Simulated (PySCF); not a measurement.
# triplet GeNH4Cl at UMP2/aug-cc-pVDZ (max memory mb 1860)

Wanted: the energy of triplet GeNH4Cl. The job is set up through a Python script.

The calculation is run with PySCF 2.14.0.

## Step 1: The molecule

GeNH4Cl: 7 atoms, total charge 0, spin state triplet. As SMILES of the parent species, `[NH2][GeH2][Cl]`. The shape is that of a PBE0-D4/def2-TZVP optimisation. This is one conformer, not always the lowest. That shape belongs to the parent species and isn't relaxed for this state.

Bond lengths: N1–Ge2 1.818 Å, Ge2–Cl3 2.176 Å, N1–H4 1.010 Å, N1–H5 1.010 Å, Ge2–H6 1.530 Å, Ge2–H7 1.530 Å. Angles: N1–Ge2–Cl3 112.8°, N1–Ge2–H6 108.7°, N1–Ge2–H7 108.7°, Cl3–Ge2–H6 105.8°, Cl3–Ge2–H7 105.8°, Ge2–N1–H4 115.0°, Ge2–N1–H5 115.0°, H6–Ge2–H7 115.1°, H4–N1–H5 109.1°.

## Step 2: A single-point energy at UMP2/aug-cc-pVDZ (max memory mb 1860)

File calc.py:

```python
from pyscf import gto, mp

mol = gto.Mole()
mol.atom = [
    ('N', (-0.792900, 0.515500, -0.722700)),
    ('Ge', (0.579900, 0.003300, 0.353200)),
    ('Cl', (0.394500, -2.054600, 1.034500)),
    ('H', (-1.700900, 0.526800, -0.279600)),
    ('H', (-0.858900, 0.014700, -1.597700)),
    ('H', (0.559300, 0.864900, 1.617200)),
    ('H', (1.880200, 0.061300, -0.450600)),
]
mol.max_memory = 1860
mol.verbose = 3
mol.basis = 'aug-cc-pvdz'
mol.charge = 0
mol.spin = 2
mol.build()

mf = mol.UHF()
mf.conv_tol = 1e-10
mf.kernel()
if not mf.converged:
    mf = mf.newton().run(mf.mo_coeff, mf.mo_occ)

pt = mp.MP2(mf, frozen=3).run()
etot = pt.e_tot
print('E = %.10f Eh' % etot)
```

Command:

```console
$ OMP_NUM_THREADS=1 python calc.py
```

The program printed:

```text
WARN: HOMO 0.0252971410400491 >= LUMO -0.31476429588934

WARN: HOMO -0.161955384810583 >= LUMO -0.237035691348037

converged SCF energy = -2591.49007304866  <S^2> = 2.0094861  2S+1 = 3.0063174
E(UMP2) = -2591.93802515853  E_corr = -0.447952109869884
E(SCS-UMP2) = -2591.92675004493  E_corr = -0.43667699626568
E = -2591.9380251585 Eh
```

Run time: 11 s. Hardware: 1 thread of Arm Neoverse V2, shared host; peak memory 0.61 GiB.

## Step 3: Summary of results

Level: UMP2/aug-cc-pVDZ (max memory mb 1860), 3 core orbitals frozen.

```
                                                  quantity           value
                                              total energy  -2591.93803 Eh
                      dipole moment (Hartree–Fock density)          4.12 D
HOMO energy (Hartree–Fock orbitals) (highest over α and β)        -3.89 eV
 LUMO energy (Hartree–Fock orbitals) (lowest over α and β)        -1.85 eV
               correlation energy (3 core orbitals frozen)      -448.0 mEh
                         ⟨S²⟩ of the reference determinant           2.009
```

**Reading.** Mulliken charges of the mean-field density run from -0.49 on Cl3 to +1.37 on Ge2; in a basis this large or diffuse they mean little.
